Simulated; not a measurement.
# Al4Ni3Pd: properties of a relaxed candidate

The task, for Al4Ni3Pd: compute bands, density of states and charges, tighten the relaxation, compute its phonons and see how the gap depends on the level of theory.

Method: DFT PBE, scalar-relativistic, plane waves, PAW, unless a step names another level.

1 further run of the same task is left out (set aside as unsound or not needed). Runs told in other sessions of the task aren't counted.

## Step 1: Starting point

The structure is tetragonal, space group P4/mmm (No. 123). The conventional cell has a = 4.144 Å, b = 4.144 Å, c = 5.946 Å, α = 90.00°, β = 90.00°, γ = 90.00°. Around Al (site symmetry 2mm) lie 6 Ni at 2.51 to 2.59 Å and 2 Pd at 2.59 Å and 5 Al at 2.84 to 2.93 Å. Ni (site symmetry 4/mmm) is surrounded by 8 Al at 2.51 Å. Ni (site symmetry 4/mmm) is surrounded by 8 Al at 2.59 Å and 4 Pd at 2.93 Å and 2 Ni at 2.97 Å. Around Pd (site symmetry 4/mmm) lie 8 Al at 2.59 Å and 6 Ni at 2.93 to 2.97 Å.

Structure file:

```xyz
8
Lattice="4.1440 0.0000 0.0000 0.0000 4.1440 0.0000 0.0000 0.0000 5.9459" Properties=species:S:1:pos:R:3 pbc="T T T"
Al    2.0720    0.0000    4.3952
Al    2.0720    0.0000    1.5507
Al    0.0000    2.0720    4.3952
Al    0.0000    2.0720    1.5507
Ni    0.0000    0.0000    2.9730
Ni    0.0000    0.0000    0.0000
Ni    2.0720    2.0720    2.9730
Pd    2.0720    2.0720    0.0000
```

The cell was relaxed beforehand at this level, from a generated guess; it is a trial structure. At a tolerance of 0.05 Å it has space group P4/mmm (No. 123); it has 12.76 Å³/atom, an uncorrected energy of -0.68 eV/atom over the elements.

## Step 2: Bands, states and charges

File input.yaml:

```yaml
crystal:
  lattice:
    - [4.1439582, 0.0, 0.0]
    - [0.0, 4.1439582, 0.0]
    - [0.0, 0.0, 5.9459083]
  atoms:
    - { symbol: Al, position: [0.5, 0.0, 0.739191] }
    - { symbol: Al, position: [0.5, 0.0, 0.260809] }
    - { symbol: Al, position: [0.0, 0.5, 0.739191] }
    - { symbol: Al, position: [0.0, 0.5, 0.260809] }
    - { symbol: Ni, position: [0.0, 0.0, 0.5] }
    - { symbol: Ni, position: [0.0, 0.0, 0.0] }
    - { symbol: Ni, position: [0.5, 0.5, 0.5] }
    - { symbol: Pd, position: [0.5, 0.5, 0.0] }
basis:
  ecutwfc: 420
kpoints:
  mp_grid: { grid: [10, 10, 6] }
  band_path:
    path:
      - [[0.0, 0.0, 0.0], [0.0, 0.5, 0.0], [0.5, 0.5, 0.0], [0.0, 0.0, 0.0], [0.0, 0.0, 0.5], [0.0, 0.5, 0.5], [0.5, 0.5, 0.5], [0.0, 0.0, 0.5]]
      - [[0.0, 0.5, 0.0], [0.0, 0.5, 0.5]]
      - [[0.5, 0.5, 0.0], [0.5, 0.5, 0.5]]
    npoints: 14
hamiltonian:
  xc: pbe
scf:
  occupations: { method: gaussian, width: 0.1 }
  n_extra_bands: 20
output:
  forces: true
  stress: true
  eigenvalues: true
  populations: true
  dos: { projected: true, de: 0.02, nscf_kmesh: { grid: [12, 12, 8] } }
  bader: true
  write_density: true
  write_potential: true
  elf: true
  volumetric_format: npy
```

Started as:

```
> dft run input.yaml --threads 4 --pin off --max-ram 8192MiB --backend cpu --events-out ev --progress --plain --runs-dir out
```

What it wrote:

```text
Warning: RAYON_NUM_THREADS=4 ignored (pool sized by the plan → 4); use --threads N
scf.n_extra_bands = 20 over 42 filled bands (N_el = 84.0): the run solves 62 bands
Engine: dft, x86_64-unknown-linux-gnu
Pseudopotentials: kind: paw
Pseudopotential: Al, paw, valence charge 3, recommended cutoff 420 eV (normal), Al.paw
Pseudopotential: Ni, paw, valence charge 18, recommended cutoff 420 eV (normal), Ni.paw
Pseudopotential: Pd, paw, valence charge 18, recommended cutoff 420 eV (normal), Pd.paw
Functional definition: PBE
  parameter kappa = 0.804
  parameter beta = 0.06672455060314922
  exchange = pbe_x(kappa = kappa, mu = beta*pi^2/3)
  correlation = pbe_c(beta = beta)
Crystal: 8 atoms, lattice volume = 102.105 Å³
Basis set: ecut = 420 eV, 1955 PW (Γ), exchange–correlation on 60×60×80 points (8 copies of the dense FFT grid, shifted against one another)
Bands: 62, of which v1, the nominal top of the filled ones, is band 42 counted from 1 (41 counted from 0)
Symmetry: 16 space group operations
Space group: P4/mmm (ITA 123), of the structure as read, at distance tolerance 4.7e-5 Å
k-points: 84 of 600
Non-local potential: Al, projectors of the file, l = 0: 2, l = 1: 2, l = 2: 1
Non-local potential: Ni, projectors of the file, l = 0: 3, l = 1: 2, l = 2: 3, l = 3: 1
Non-local potential: Pd, projectors of the file, l = 0: 2, l = 1: 2, l = 2: 2, l = 3: 1
PAW form: soft (Blöchl's): semilocal exchange-correlation on the pseudo side does not see the compensation charge
PAW one-centre angular grid: Al, 110 points (default); XC on 64 Gauss nodes
PAW one-centre angular grid: Ni, 590 points (default); XC on 64 Gauss nodes
PAW one-centre angular grid: Pd, 590 points (default); XC on 64 Gauss nodes
Initial density: superposition of atomic densities (neutral atoms: chi_scale 0, normalization atom), corrected by the library's trained network
Initial wavefunctions: pseudopotential atomic-orbital guess
Functional: x = pbe(κ = 0.804, μ = 0.2195149727645171), c = pbe(β = 0.06672455060314922)
SCF iter   1: F=—  HF=-26647.503369 eV  |F-HF|=—  |Δ(HF+E_count)|=         —  Δρ=4.37e-3  dr2=1.80e-2  ethr=1.77e-3  ⟨swp⟩=5.6  Hψ=21310  notcnv=0  defer=537
preconditioner: auto → Kerker (q_TF=auto, 2.641 Å⁻¹)  [metal: Δε(μ)=0.009 eV  Ē_g=10.107 eV  σ=0.100 eV  W_gap=0.05  n_scr=36 (ndim 8)  ℏωp=26.5 eV  f_vac=0.000  D(μ)=3.54/eV (n_scr^D=28)]
SCF iter   2: F=—  HF=-26647.501933 eV  |F-HF|=—  |Δ(HF+E_count)|=   1.44e-3  Δρ=1.55e-3  dr2=3.50e-3  ethr=2.15e-5  ⟨swp⟩=2.0  Hψ=6434  notcnv=0  defer=608
SCF iter   3: F=—  HF=-26647.501736 eV  |F-HF|=—  |Δ(HF+E_count)|=   1.97e-4  Δρ=6.56e-4  dr2=8.54e-4  ethr=4.17e-6  ⟨swp⟩=1.2  Hψ=4122  notcnv=0  defer=608
SCF iter   4: F=—  HF=-26647.501646 eV  |F-HF|=—  |Δ(HF+E_count)|=   8.98e-5  Δρ=1.65e-4  dr2=1.28e-4  ethr=1.02e-6  ⟨swp⟩=1.2  Hψ=4123  notcnv=0  defer=608
SCF iter   5: F=—  HF=-26647.501627 eV  |F-HF|=—  |Δ(HF+E_count)|=   1.90e-5  Δρ=1.24e-4  dr2=2.29e-5  ethr=1.52e-7  ⟨swp⟩=2.1  Hψ=5631  notcnv=0  defer=608
SCF iter   6: F=—  HF=-26647.501793 eV  |F-HF|=—  |Δ(HF+E_count)|=   1.66e-4  Δρ=3.73e-5  dr2=1.20e-6  ethr=2.73e-8  ⟨swp⟩=2.0  Hψ=5172  notcnv=0  defer=608
SCF iter   7: F=—  HF=-26647.501793 eV  |F-HF|=—  |Δ(HF+E_count)|=   1.08e-7  Δρ=1.27e-5  dr2=1.92e-7  ethr=1.42e-9  ⟨swp⟩=2.0  Hψ=6430  notcnv=0  defer=608
SCF iter   8: F=-26647.501793 eV  HF=-26647.501793 eV  |F-HF|=7.28e-9  |Δ(HF+E_count)|=   2.07e-8  Δρ=2.92e-6  dr2=8.31e-9  ethr=1.19e-10  ⟨swp⟩=15.3  Hψ=38403  notcnv=0
SCF 1 converged in 8 iterations: F = -26647.501793 eV  dr2 = 8.31e-9
NSCF: frozen V_eff on 129 k-points
NSCF: frozen V_eff on 140 k-points
SCF converged after 8 iterations
Free energy (F): -26647.501793 eV
Harris-Foulkes:  -26647.501793 eV  (|F-HF|=7.28e-9)
Internal energy: -26647.484066 eV  (E = F + TS)
E sigma→0 (E₀):  -26647.492930 eV
Entropy (-TS):   -0.017726 eV (-2.216 meV/atom)
Fermi energy:    14.157073 eV
--- Per-component energies (eV) ---
  E_band       = -1227.169866
  E_kinetic    = 1470.688005
  E_local      = -15925.037898  (includes V_loc(G=0)·N_el)
  E_nonlocal   = 2170.516617
  E_hartree    = 6830.841389
  E_xc         = -587.929307
  E_vxc        = -663.472550  (∫ρ·V_xc dr)
  E_paw        = -10520.235512  (= ΣΔE_a)
  E_vpaw       = -1941.554457  (= ΣTr[D̂ρ^β])
  E_aug_tail   = 0.001910  (compensation charges beyond the density's cutoff)
  E_ewald      = -10086.329270
  E_smearing   = -0.017726  (= −TS)
  E_closure    = 0.000000  (closes the sum)
  Σ components = -26647.501793   (vs F -26647.501793, Δ=0.00e0)
--- Forces (eV/Å), atoms counted from 1 ---
  atom   1  Al     0.00000000     0.00000000    -0.00436502
  atom   2  Al     0.00000000     0.00000000     0.00436502
  atom   3  Al     0.00000000     0.00000000    -0.00436502
  atom   4  Al     0.00000000     0.00000000     0.00436502
  atom   5  Ni     0.00000000     0.00000000     0.00000000
  atom   6  Ni     0.00000000    -0.00000000     0.00000000
  atom   7  Ni     0.00000000    -0.00000000     0.00000000
  atom   8  Pd     0.00000000    -0.00000000     0.00000000
  max |Σ_I F_I| component: 3.31e-29 eV/Å
--- Stress (GPa, compression-positive) ---
       -0.016568       0.000000       0.000000
        0.000000      -0.016568       0.000000
        0.000000       0.000000       0.011814
  P = ⅓ Tr σ = -0.0071 GPa (-0.071 kbar)
--- Band table (eV; the first three rows and the last of 84) ---
  k-point 0: bands = ["-89.0988", "-89.0959", "-88.9326", "-71.2218", "-49.5252", "-49.5252", "-49.5084", "-49.5084", "-49.5037", "-49.4921", "-49.3600", "-49.3399", "-49.3399", "-36.9840", "-36.9586", "-36.9586", "3.2833", "7.2685", "7.3323", "8.1223", "9.1736", "9.1736", "9.6949", "9.8108", "9.9094", "11.1311", "11.2990", "11.3995", "11.3995", "11.4103", "11.4103", "12.1228", "12.1228", "12.5098", "12.5996", "12.5996", "12.6785", "13.0568", "13.1223", "13.1636", "13.4383", "15.8003", "16.2106", "16.2619", "16.2619", "16.6050", "16.9453", "18.6407", "18.6407", "18.9474", "18.9863", "19.4365", "19.4365", "21.7109", "21.9196", "22.2821", "22.3251", "23.9793", "23.9793", "24.6368", "24.6368", "25.2086"]
  k-point 1: bands = ["-89.0988", "-89.0959", "-88.9326", "-71.2218", "-49.5252", "-49.5252", "-49.5084", "-49.5084", "-49.5037", "-49.4920", "-49.3601", "-49.3399", "-49.3399", "-36.9840", "-36.9586", "-36.9586", "3.4049", "6.1889", "8.1631", "8.3769", "9.1935", "9.1935", "9.6259", "9.9170", "9.9519", "11.0076", "11.0076", "11.1865", "11.2872", "11.7293", "11.7293", "12.3015", "12.3015", "12.5102", "12.6044", "12.6044", "12.6756", "12.8655", "13.1233", "13.1623", "13.5110", "15.7304", "15.7304", "15.7324", "16.2414", "16.5204", "17.0462", "17.9792", "19.1963", "19.2413", "19.2413", "19.6889", "19.6889", "21.8887", "22.2172", "22.3811", "22.9457", "22.9457", "23.1418", "24.3561", "25.7861", "25.7861"]
  k-point 2: bands = ["-89.0988", "-89.0959", "-88.9326", "-71.2218", "-49.5252", "-49.5252", "-49.5084", "-49.5084", "-49.5037", "-49.4918", "-49.3603", "-49.3399", "-49.3399", "-36.9841", "-36.9586", "-36.9586", "3.7639", "5.2011", "8.2569", "9.0975", "9.2374", "9.2374", "9.4772", "9.9327", "10.3481", "10.7116", "10.7116", "11.2634", "11.3837", "11.8998", "11.8998", "12.3513", "12.3513", "12.3832", "12.5116", "12.6697", "13.0341", "13.0341", "13.1256", "13.1597", "13.8733", "14.8109", "14.8109", "15.6362", "16.2690", "16.3159", "16.4256", "17.1608", "19.8974", "19.9687", "19.9687", "20.8213", "20.8213", "21.8086", "21.8086", "21.8427", "22.4778", "22.8977", "23.5515", "24.2400", "24.3582", "24.3582"]
  k-point 83: bands = ["-89.0984", "-89.0964", "-88.9326", "-71.2218", "-49.5269", "-49.5269", "-49.5070", "-49.5070", "-49.5034", "-49.4919", "-49.3604", "-49.3400", "-49.3400", "-36.9838", "-36.9599", "-36.9599", "7.4098", "7.4098", "8.0063", "8.2132", "8.2132", "8.5206", "8.5280", "8.7356", "10.2980", "10.3610", "10.5548", "10.5548", "11.2409", "11.6916", "11.6920", "11.8119", "11.8119", "12.0134", "12.0252", "12.3039", "12.3269", "12.3269", "12.4185", "12.4185", "13.4278", "13.4356", "13.4497", "13.5839", "18.4276", "18.5929", "18.5929", "18.7899", "18.8525", "18.8665", "18.8665", "19.3760", "24.5029", "24.8075", "24.9636", "25.2978", "25.2978", "25.4786", "25.4786", "25.6191", "25.6191", "25.7992"]
--- Löwdin populations: 8 sites ---
  site symbol       q [e]
     0     Al      3.3501
     1     Al      3.3501
     2     Al      3.3501
     3     Al      3.3501
     4     Ni     17.5064
     5     Ni     17.5164
     6     Ni     17.5304
     7     Pd     17.3423
  spilling = 0.008384 (of n_electrons = 84.000000)
--- Bader charges: 8 sites ---
  site symbol  charge [e]  shift [e]
     0     Al      1.6478     0.0003
     1     Al      1.6478     0.0003
     2     Al      1.6478     0.0003
     3     Al      1.6478     0.0003
     4     Ni     -1.7310     0.0001
     5     Ni     -1.1775     0.0007
     6     Ni     -1.6173     0.0001
     7     Pd     -2.0653     0.0002
  estimated error of the sums over rays = 8.1e-4 e
```

Wall time 49 s (4 threads of Intel Xeon Platinum 8259CL at 2.50GHz (Skylake/Cascade Lake), shared host); peak memory 0.94 GiB.

Per atom:

```tsv
atom	Löwdin electrons	Bader charge (e)	Bader volume (Å³)
Al1	3.35	+1.65	7.0
Al2	3.35	+1.65	7.0
Al3	3.35	+1.65	7.0
Al4	3.35	+1.65	7.0
Ni5	17.51	-1.73	18.1
Ni6	17.52	-1.18	16.6
Ni7	17.53	-1.62	17.5
Pd8	17.34	-2.07	22.1
```

The Löwdin counts miss 0.70 of the 84 electrons, which the atomic orbitals do not span, so they are no charges.

bands.tsv at the labelled points (eV, zero at the Fermi level; the bands nearest the Fermi level):

```
point  band 39  band 40  band 41  band 42  band 43  band 44  band 45  band 46
    Γ    -1.03    -0.99    -0.72     1.64     2.05     2.10     2.10     2.45
    X    -1.37    -1.14    -0.69    -0.59     0.99     1.13     2.39     2.85
    M    -1.49    -1.49    -1.15    -0.99    -0.68    -0.61     1.50     1.63
    Γ    -1.03    -0.99    -0.72     1.64     2.05     2.10     2.10     2.45
    Z    -0.55    -0.55    -0.04    -0.04     0.47     0.82     1.48     2.13
    R    -1.94    -1.84     1.96     2.04     2.12     2.19     2.20     2.53
    A    -1.74    -1.74    -0.73    -0.72    -0.71    -0.57     4.27     4.44
    Z    -0.55    -0.55    -0.04    -0.04     0.47     0.82     1.48     2.13
    X    -1.37    -1.14    -0.69    -0.59     0.99     1.13     2.39     2.85
    R    -1.94    -1.84     1.96     2.04     2.12     2.19     2.20     2.53
    M    -1.49    -1.49    -1.15    -0.99    -0.68    -0.61     1.50     1.63
    A    -1.74    -1.74    -0.73    -0.72    -0.71    -0.57     4.27     4.44
```

States per cell in windows of 1 eV, from dos.tsv and pdos.tsv (zero at the Fermi level):

```
from  to  total  Al 3s  Al 3p  Ni 4s  Ni 3d  Pd 4d
  -8  -7   1.67   0.60   0.69   0.16   0.06   0.12
  -7  -6   2.82   0.86   0.87   0.12   0.27   0.65
  -6  -5   3.25   0.51   0.88   0.12   0.39   1.30
  -5  -4   6.67   0.24   1.54   0.19   1.02   3.61
  -4  -3   6.32   0.21   1.48   0.08   2.69   1.77
  -3  -2  12.56   0.12   1.49   0.14   9.45   1.14
  -2  -1  11.69   0.05   0.65   0.09  10.27   0.42
  -1   0   4.62   0.12   1.03   0.15   2.87   0.32
   0   1   2.34   0.17   0.97   0.06   0.82   0.13
   1   2   1.48   0.14   0.61   0.18   0.29   0.06
   2   3   3.58   0.94   0.76   0.63   0.56   0.11
   3   4   3.27   0.92   1.07   0.34   0.35   0.08
   4   5   3.19   0.67   1.37   0.29   0.24   0.06
   5   6   3.67   0.44   1.87   0.35   0.20   0.06
```

A further 34 or so states lie below the table's range.

Density in a lattice plane of the grid's cell (edges 4.14 and 5.95 Å, at 0.500 of the third edge), which holds Al and Ni and Pd.

Values in e/Å³, 12 rows by 8 columns:
```
 0.20  0.23  0.46  3.25  7.80  3.25  0.46  0.23
 0.11  0.19  0.28  0.46  0.67  0.46  0.28  0.19
 0.06  0.11  0.23  0.23  0.24  0.23  0.23  0.11
 0.08  0.17  0.26  0.32  0.41  0.32  0.26  0.17
 0.22  0.24  0.33  1.92  8.55  1.92  0.33  0.24
 0.24  0.22  0.40  7.03 50.66  7.03  0.40  0.22
 0.22  0.24  0.33  1.92  8.55  1.92  0.33  0.24
 0.08  0.17  0.26  0.32  0.41  0.32  0.26  0.17
 0.06  0.11  0.23  0.23  0.24  0.23  0.23  0.11
 0.11  0.19  0.28  0.46  0.67  0.46  0.28  0.19
 0.20  0.23  0.46  3.25  7.80  3.25  0.46  0.23
 0.18  0.21  0.66  7.60 13.62  7.60  0.66  0.21
```
Columns run along the first of these edges and rows up along the second, over one cell in 8 and 12 even steps from the bottom left corner. Atoms in the plane (fractional): Al at (0.00, 0.74), Al at (0.00, 0.26), Ni at (0.50, 0.50), Pd at (0.50, 0.00).

ELF in the same plane.

Ten even steps from ' ' (0.02) to '@' (0.68):
```
****++==--++##******##++--==++**
******++====**######**====++****
..--++##++==--==++==--==++##++--
    ::****++----::----++****::  
..    ==##**==------==**##==    
    ..++##**==--::--==**##++..  
  ..==##**==::::::::::==**##==..
++**####==--::--==--::--==####**
######++--::==**##**==::--++####
####**==::--==%%@@%%==--::==**##
######++--::==**##**==::--++####
++**####==--::--==--::--==####**
  ..==##**==::::::::::==**##==..
    ..++##**==--::--==**##++..  
..    ==##**==------==**##==    
    ::****++----::----++****::  
..--++##++==--==++==--==++##++--
******++====**######**====++****
****++==--++##******##++--==++**
++++==----**##++--++##**----==++
```
Columns run along the first of these edges and rows up along the second, over one cell in 16 and 20 even steps from the bottom left corner. Atoms in the plane (fractional): Al at (0.00, 0.74), Al at (0.00, 0.26), Ni at (0.50, 0.50), Pd at (0.50, 0.00).

Both are smooth fields of the valence electrons: close to the nuclei they are not physical.

Outside the cores ELF peaks at 0.53 on the Al–Ni line, 1.0 Å from Al; 0.53 beside Al, off the lines to its neighbours, 1.1 Å from Al; 0.51 on the Al–Pd line, 1.0 Å from Al.

## Step 3: Changed: hubbard.sites [{species: Ni, l: d, u_eff: 4.0}], hubbard.double_counting fll

File input.yaml:

```yaml
crystal:
  lattice:
    - [4.1439582, 0.0, 0.0]
    - [0.0, 4.1439582, 0.0]
    - [0.0, 0.0, 5.9459083]
  atoms:
    - { symbol: Al, position: [0.5, 0.0, 0.739191] }
    - { symbol: Al, position: [0.5, 0.0, 0.260809] }
    - { symbol: Al, position: [0.0, 0.5, 0.739191] }
    - { symbol: Al, position: [0.0, 0.5, 0.260809] }
    - { symbol: Ni, position: [0.0, 0.0, 0.5] }
    - { symbol: Ni, position: [0.0, 0.0, 0.0] }
    - { symbol: Ni, position: [0.5, 0.5, 0.5] }
    - { symbol: Pd, position: [0.5, 0.5, 0.0] }
basis:
  ecutwfc: 420
kpoints:
  mp_grid: { grid: [10, 10, 6] }
hamiltonian:
  xc: pbe
  hubbard: { sites: [{ species: Ni, l: d, u_eff: 4.0 }], double_counting: fll }
scf:
  occupations: { method: gaussian, width: 0.1 }
output:
  forces: true
  eigenvalues: true
  stress: true
```

Started as:

```
> dft run input.yaml --threads 4 --pin off --max-ram 8192MiB --backend cpu --events-out ev --progress --plain --runs-dir out
```

What it wrote (excerpt; [...] marks lines left out):

```text
Warning: RAYON_NUM_THREADS=4 ignored (pool sized by the plan → 4); use --threads N
Al: projections on atomic orbitals take those of the free atom [Ne] 3s2 3p1, of charge +0.00 (hamiltonian.pseudopotentials.projection_atoms); the dataset's partial waves leave at most 3.3e-8 of an orbital's norm unspanned inside its sphere
[...]
  atom   5  Ni    -0.00000000     0.00000000     0.00000000
  atom   6  Ni     0.00000000     0.00000000     0.00000000
  atom   7  Ni     0.00000000    -0.00000000     0.00000000
  atom   8  Pd    -0.00000000     0.00000000     0.00000000
[...]
--- Stress (GPa, compression-positive) ---
       -0.670404       0.000000       0.000000
        0.000000      -0.670404       0.000000
        0.000000       0.000000      -0.603517
  P = ⅓ Tr σ = -0.6481 GPa (-6.481 kbar)
--- Band table (eV; the first three rows and the last of 84) ---
[...]
Occupation matrices written to <dir>
```

It took 16 s on 4 threads of Intel Xeon Platinum 8259CL at 2.50GHz (Skylake/Cascade Lake), shared host; peak memory 0.96 GiB.

```tsv
run	ending	energy change	pressure (GPa)	gap (eV)	force (eV/Å)	cycles	time
step 2	converged	0	0.0	0.00	0.00	8	49 s
variant	converged	+655.8 meV/atom (Hubbard term changed: no physical gain or loss)	-0.6	0.00	0.06	16	16 s
```

Changing the Hubbard U and double counting of the Hubbard term moves the energy by +655.8 meV/atom, and the pressure goes from 0.0 to -0.6 GPa and the largest force goes from 0.00 to 0.06 eV/Å. The U term adds an energy of its own, so the shift says nothing about which run is better.

(Part 1 of 4 ends here.)
